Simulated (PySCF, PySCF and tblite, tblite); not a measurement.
# C₃H₁₀BNO: a path driven as rotation about a bond, and NMR exchange, part 2 of 2

PySCF and tblite. Atoms count from 0. Earlier steps stand in the parts before.

## (9) Shieldings, saddle of leg 1: PBE0/pcSseg-1

What the job is given:

```
{"job": {"kind": "nmr", "xc": "PBE0", "basis": "pcSseg-1", "pop": false}, "charge": 0, "multiplicity": 1}
C     -1.747214     1.235890    -0.113311
N     -1.257174    -0.123838    -0.176270
B     -0.002784    -0.583338     0.226730
C      0.334290    -2.142440     0.140256
O      0.907986     0.311862     0.781489
C      1.815911     1.065346     0.034597
H     -1.922254     1.639095    -1.115929
H     -1.005511     1.848285     0.393906
H     -2.683607     1.284362     0.448077
H     -1.948964    -0.772011    -0.521531
H     -0.497417    -2.738076    -0.226281
H      0.615036    -2.526349     1.117987
H      1.184078    -2.320332    -0.516165
H      2.554195     0.421283    -0.461271
H      2.338088     1.733152     0.723032
H      1.315340     1.667109    -0.735315
```

Standard output:

```text
coarse grid: 12696 points
cycle   1  E = -274.7434859401  dE =  5.471e-01  |g| = 6.864e-01  |ddm| = 3.244e+00
cycle   2  E = -274.6636138152  dE =  7.987e-02  |g| = 9.576e-01  |ddm| = 1.445e+00
cycle   3  E = -274.8388358325  dE = -1.752e-01  |g| = 1.083e-01  |ddm| = 9.562e-01
cycle   4  E = -274.8408665243  dE = -2.031e-03  |g| = 3.641e-02  |ddm| = 8.932e-02
cycle   5  E = -274.8411372353  dE = -2.707e-04  |g| = 1.012e-02  |ddm| = 2.836e-02
cycle   6  E = -274.8411560149  dE = -1.878e-05  |g| = 3.477e-03  |ddm| = 7.827e-03
cycle   7  E = -274.8411585821  dE = -2.567e-06  |g| = 3.296e-04  |ddm| = 2.315e-03
final grid: 120752 points
cycle   8  E = -274.8817429344  dE = -2.979e-05  |g| = 1.018e-02  |ddm| = 1.928e-02
cycle   9  E = -274.8817285308  dE =  1.440e-05  |g| = 1.350e-02  |ddm| = 1.430e-02
cycle  10  E = -274.8817646661  dE = -3.614e-05  |g| = 1.648e-03  |ddm| = 8.608e-03
cycle  11  E = -274.8817652395  dE = -5.734e-07  |g| = 1.071e-04  |ddm| = 1.361e-03
cycle  12  E = -274.8817652415  dE = -2.025e-09  |g| = 5.021e-05  |ddm| = 1.205e-04
cycle  13  E = -274.8817652421  dE = -5.604e-10  |g| = 1.567e-05  |ddm| = 5.396e-05
converged SCF energy = -274.8817652421

GIAO shielding tensors (ppm)
atom      isotropic    diamagn.    paramagn.     s11        s22        s33       span
  0 C      156.759     244.813     -88.053    131.650    152.538    186.090     54.440
  1 N      161.747     322.799    -161.052     79.650    193.421    212.171    132.521
  2 B       66.951     195.018    -128.067     39.355     67.991     93.507     54.152
  3 C      185.905     253.881     -67.976    176.149    185.839    195.726     19.577
  4 O      297.767     397.600     -99.834    229.623    267.441    396.235    166.612
  5 C      132.282     243.071    -110.788    104.849    109.275    182.724     77.875
  6 H       29.036      28.997       0.039     24.271     26.949     35.888     11.617
  7 H       28.221      30.633      -2.412     23.828     29.207     31.628      7.800
  8 H       29.156      28.206       0.950     24.040     27.129     36.299     12.259
  9 H       28.447      33.926      -5.479     21.052     30.261     34.028     12.976
 10 H       32.029      31.987       0.042     27.548     30.821     37.719     10.171
 11 H       31.574      30.818       0.756     27.593     29.075     38.054     10.461
 12 H       31.427      31.554      -0.128     27.480     29.557     37.242      9.762
 13 H       27.817      29.252      -1.435     23.363     26.019     34.070     10.707
 14 H       27.576      28.292      -0.716     23.894     25.195     33.639      9.745
 15 H       27.992      30.395      -2.403     23.346     26.692     33.939     10.593
```

Run time: 16 s. Hardware: 1 thread of AMD EPYC 7R13, shared host; peak memory 0.74 GiB.

In short: HOMO -7.18 eV, LUMO 1.24 eV; dipole 1.90 D.

Orbitals, density, ELF and potential are computed afterwards from the orbital file.

Frontier orbitals at PBE0/pcSseg-1, with the share of their density that lies nearest to each atom:

```csv
orbital,energy (eV),lies on
HOMO,-7.18,O4 36 %; N1 26 %; B2 7 %
LUMO,1.24,"B2 17 %; H6, H9, H15 about 11 % each; H13 9 %"
```

ELF in a plane through or near 6 of the atoms.

Ten even steps from ' ' (0.00) to '@' (0.99):
```
                                                        
                                                        
                                                        
                      ..--++::                          
                ..::..--**##==..                        
              ::%%@@%%##******++==::                    
              --%%@@@@##::==##%%##::                    
                  ..::==++++==::..    ::::              
                    ..--++++::    ::%%%%**..            
          ..----..  ..==++++::    ==%%%%**::..          
        ..++##%%**++##==..  ##**++**::::====::          
        ..==**%%--..##@@====%%::::@@==::**++--          
          ..--++::..****::::****##++::==****==..        
            ..**@@@@@@**    ##@@@@**    ::--::          
            ..##@@@@@@##..  **@@@@++                    
              --%%@@@@--      ::::                      
                                                        
                                                        
                                                        
                                                        
```
The map spans 10.6 Å across and 11.0 Å up, centred on the molecule. Atoms in the plane (x, y in Å): C0 (2.1, -0.5), N1 (0.7, -1.0), B2 (-0.5, -0.4), C3 (-1.8, -1.2), C5 (-0.4, 2.1), H10 (-1.7, -2.2).

log10 of the density (e/Å³) in the same plane.

Ten even steps from '0' (-4.0) to '9' (1.3):
```
0000000000000000000000000000
0000000000000000000000000000
0000000001122222100000000000
0000000122344443321000000000
0000001234556655432100000000
0000012345677776543210000000
0000012356778976643221100000
0000012345677776544443210000
0000122344567765556654321000
0001234555667765567765532100
0012355677778777778976543100
0012456788777789987876643100
0012356788766678876666542100
0002345678765567765444432000
0001234566654455553332210000
0000122344433233322110000000
0000001222221111100000000000
0000000000000000000000000000
0000000000000000000000000000
0000000000000000000000000000
```
The map spans 10.6 Å across and 11.0 Å up, centred on the molecule. Atoms in the plane (x, y in Å): C0 (2.1, -0.5), N1 (0.7, -1.0), B2 (-0.5, -0.4), C3 (-1.8, -1.2), C5 (-0.4, 2.1), H10 (-1.7, -2.2).

On the surface of density 0.002 e/bohr³ the electrostatic potential runs from -1.56 V near O4 to 1.49 V near H9.

## (10) Shieldings, end: PBE0/pcSseg-1

What the job is given:

```
{"job": {"kind": "nmr", "xc": "PBE0", "basis": "pcSseg-1", "pop": false}, "charge": 0, "multiplicity": 1}
C     -1.575131     1.252496     0.138734
N     -1.101369    -0.113099     0.207473
B      0.174491    -0.708545     0.252349
C      0.216053    -2.307656     0.324843
O      1.393711    -0.114317     0.243886
C      1.714582     1.248137     0.199572
H     -2.234210     1.385422    -0.725644
H     -0.745807     1.944809     0.043393
H     -2.141054     1.513262     1.040324
H     -1.878144    -0.756382     0.240729
H     -0.281605    -2.758745    -0.530657
H     -0.285285    -2.678266     1.216197
H      1.236593    -2.676018     0.344422
H      2.803876     1.325117     0.248648
H      1.288180     1.791160     1.049210
H      1.375673     1.710537    -0.733410
```

Standard output:

```text
coarse grid: 12696 points
cycle   1  E = -274.7482984602  dE =  5.591e-01  |g| = 6.703e-01  |ddm| = 3.242e+00
cycle   2  E = -274.6763997832  dE =  7.190e-02  |g| = 9.245e-01  |ddm| = 1.269e+00
cycle   3  E = -274.8401972715  dE = -1.638e-01  |g| = 1.162e-01  |ddm| = 7.839e-01
cycle   4  E = -274.8425312883  dE = -2.334e-03  |g| = 3.752e-02  |ddm| = 8.942e-02
cycle   5  E = -274.8428106874  dE = -2.794e-04  |g| = 1.054e-02  |ddm| = 2.829e-02
cycle   6  E = -274.8428317284  dE = -2.104e-05  |g| = 3.241e-03  |ddm| = 7.988e-03
cycle   7  E = -274.8428339461  dE = -2.218e-06  |g| = 3.751e-04  |ddm| = 2.143e-03
final grid: 120752 points
cycle   8  E = -274.8850138532  dE = -3.988e-05  |g| = 1.104e-02  |ddm| = 2.577e-02
cycle   9  E = -274.8849939527  dE =  1.990e-05  |g| = 1.528e-02  |ddm| = 1.541e-02
cycle  10  E = -274.8850386548  dE = -4.470e-05  |g| = 1.878e-03  |ddm| = 9.212e-03
cycle  11  E = -274.8850394055  dE = -7.507e-07  |g| = 1.321e-04  |ddm| = 1.439e-03
cycle  12  E = -274.8850394089  dE = -3.436e-09  |g| = 5.530e-05  |ddm| = 1.594e-04
cycle  13  E = -274.8850394096  dE = -7.066e-10  |g| = 1.605e-05  |ddm| = 5.922e-05
converged SCF energy = -274.8850394096

GIAO shielding tensors (ppm)
atom      isotropic    diamagn.    paramagn.     s11        s22        s33       span
  0 C      154.190     244.195     -90.005    131.301    145.867    185.401     54.100
  1 N      185.960     322.917    -136.957    137.237    199.610    221.032     83.795
  2 B       73.496     194.496    -121.000     53.732     69.689     97.065     43.332
  3 C      184.836     253.588     -68.751    171.979    183.085    199.445     27.466
  4 O      250.312     393.150    -142.838    150.792    248.679    351.466    200.674
  5 C      130.975     244.656    -113.682    106.864    109.115    176.945     70.081
  6 H       28.801      28.824      -0.023     23.899     26.884     35.619     11.721
  7 H       28.201      31.145      -2.944     23.421     29.395     31.788      8.367
  8 H       28.726      28.438       0.288     23.822     26.754     35.602     11.780
  9 H       29.498      34.305      -4.807     20.793     31.980     35.721     14.928
 10 H       31.783      31.678       0.105     27.792     30.065     37.491      9.699
 11 H       31.772      31.139       0.633     27.819     30.028     37.470      9.651
 12 H       31.866      31.335       0.531     27.347     30.195     38.056     10.710
 13 H       27.616      28.016      -0.400     23.421     25.965     33.462     10.041
 14 H       27.543      30.009      -2.466     23.877     25.986     32.768      8.891
 15 H       27.546      30.360      -2.814     23.908     25.838     32.893      8.985
```

It took 12 s on 1 thread of AMD EPYC 7R13, shared host; peak memory 0.74 GiB.

This run: HOMO -6.95 eV, LUMO 1.31 eV; dipole 2.51 D.

## (11) Barriers, rates and exchange

What the job is given:

```
{"job": {"smiles": "CNB(C)OC", "charge": 0, "mult": 1, "motion": "rotation", "what": "boronate", "atoms": [2, 4], "drives": [{"terms": [["t", [1, 2, 4, 5], 0.5], ["t", [3, 2, 4, 5], 0.5]], "by": 180, "n": 12}], "study": "path", "level": {"kind": "nmr", "xc": "PBE0", "basis": "pcSseg-1"}, "fields": [60, 200, 500], "first": 5, "seed": 852, "refine": {"xc": "B3LYP", "basis": "def2-SVP"}, "kind": "path"}, "charge": 0, "multiplicity": 1}
C     -2.131841     1.196895     0.210634
N     -1.464585    -0.082101     0.125301
B     -0.083752    -0.304108     0.187704
C      0.494915    -1.789783     0.075534
O      0.702613     0.805871     0.345407
C      2.098805     0.734370     0.423209
H     -2.706256     1.401700    -0.697848
H     -1.374603     1.966294     0.332153
H     -2.813224     1.228415     1.066206
H     -2.100182    -0.855182     0.010266
H     -0.290810    -2.530928    -0.041722
H      1.069065    -2.058434     0.960590
H      1.167715    -1.888593    -0.774641
H      2.420858     0.131720     1.278577
H      2.475642     1.752021     0.543302
H      2.528043     0.300787    -0.485747
```

Standard output:

```text
stationary points (kcal/mol above the start)
  n  kind          group   xTB      DFT    lowest mode
  0  minimum      Cs       0.00     0.00      71.0
  1  saddle       C1       9.31     7.64    -147.3
  2  minimum      C1       3.19     5.58      15.9

GFN2-xTB energies: T/K, barrier G, reaction G (kcal/mol), k forward, k back (1/s)
 150.00     8.78     3.03      0.995   1.29e+04
 200.00     8.85     2.99   1.78e+03   1.66e+06
 250.00     8.93     2.97   1.62e+05   3.18e+07
 298.15     9.03     2.95      3e+06   2.18e+08
 350.00     9.14     2.94   2.86e+07   9.77e+08
 400.00     9.26     2.93   1.45e+08    2.9e+09
 500.00     9.53     2.94   1.42e+09   1.36e+10

PBE0/pcSseg-1 + D3(BJ) energies: T/K, barrier G, reaction G (kcal/mol), k forward, k back (1/s)
 150.00     7.11     5.41        272   1.04e+10
 200.00     7.18     5.38    1.2e+05   4.48e+10
 250.00     7.26     5.35   4.69e+06   1.11e+11
 298.15     7.35     5.33   5.06e+07   2.05e+11
 350.00     7.47     5.32   3.17e+08   3.33e+11
 400.00     7.59     5.32   1.19e+09   4.76e+11
 500.00     7.86     5.32   7.63e+09   8.05e+11
```

Barriers by level (kcal/mol; entropies in cal/(mol K)). Zero-point and thermal terms come from xTB in every row. ΔG‡ leaves symmetry out; the rate counts equivalent paths (a factor of 2); effective ΔG‡, where given, is the barrier that would give that rate by Eyring's equation alone:

```csv
level,ΔE‡,with zero-point,ΔH‡,ΔS‡,ΔG‡ (298 K),ΔE of reaction,k at 298 K (1/s),effective ΔG‡
GFN2-xTB,9.31,8.70,8.35,-2.3,9.03,3.20,3e+06,8.62
PBE0/pcSseg-1 + D3(BJ),7.64,7.03,6.67,-2.3,7.35,5.58,5.1e+07,6.94
```

Sites that the driver pairs across this motion, and where their lines would merge (no couplings; faster rotations, inversion at nitrogen or exchange between molecules can average them sooner):

```csv
nucleus,sites: shielding (ppm),proton frequency (MHz),spread (Hz),coalescence (K),lines at 298 K
¹³C,C3: 188.5; C3 (end): 184.8,500,456,not given,–
¹³C,C0: 157.6; C0 (end): 154.2,500,434,not given,–
¹⁵N,N1: 178.5; N1 (end): 186.0,500,376,not given,–
¹¹B,B2: 71.3; B2 (end): 73.5,500,353,not given,–
¹H,"H13, H14, H15: 27.91; H13, H14, H15 (end): 27.57",500,170,not given,–
¹⁷O,O4: 248.3; O4 (end): 250.3,500,138,not given,–
¹H,H9: 29.23; H9 (end): 29.50,500,136,not given,–
¹H,"H6, H7, H8: 28.84; H6, H7, H8 (end): 28.58",500,130,not given,–
```

A dash: the driver gave no coalescence for this row (it judged the minor form too scarce).

Rows that set an atom against itself at the end compare its shielding in the two forms.

Lines of quadrupolar nuclei are broad, so their coalescence could hardly be seen.

## (12) Summary of results

This closing draws on all 2 parts.

```
                               quantity                             value
       barrier (PBE0/pcSseg-1 + D3(BJ))  ΔE‡ 7.6, ΔG‡(298 K) 7.3 kcal/mol
                     barrier (GFN2-xTB)                  ΔE‡ 9.3 kcal/mol
                          rate at 298 K                       5.1e+07 s⁻¹
                        end of the path       5.6 kcal/mol from the start
stages that failed or stayed incomplete                                 1
```

What this shows: The barrier is 7.6 kcal/mol at the DFT level (xTB: 9.3); with thermal terms and the count of paths the DFT value gives a rate of 5.1e+07 s⁻¹ at 298 K. An error of 1.4 kcal/mol changes that rate tenfold. The DFT refinement failed, so xTB geometries stand.
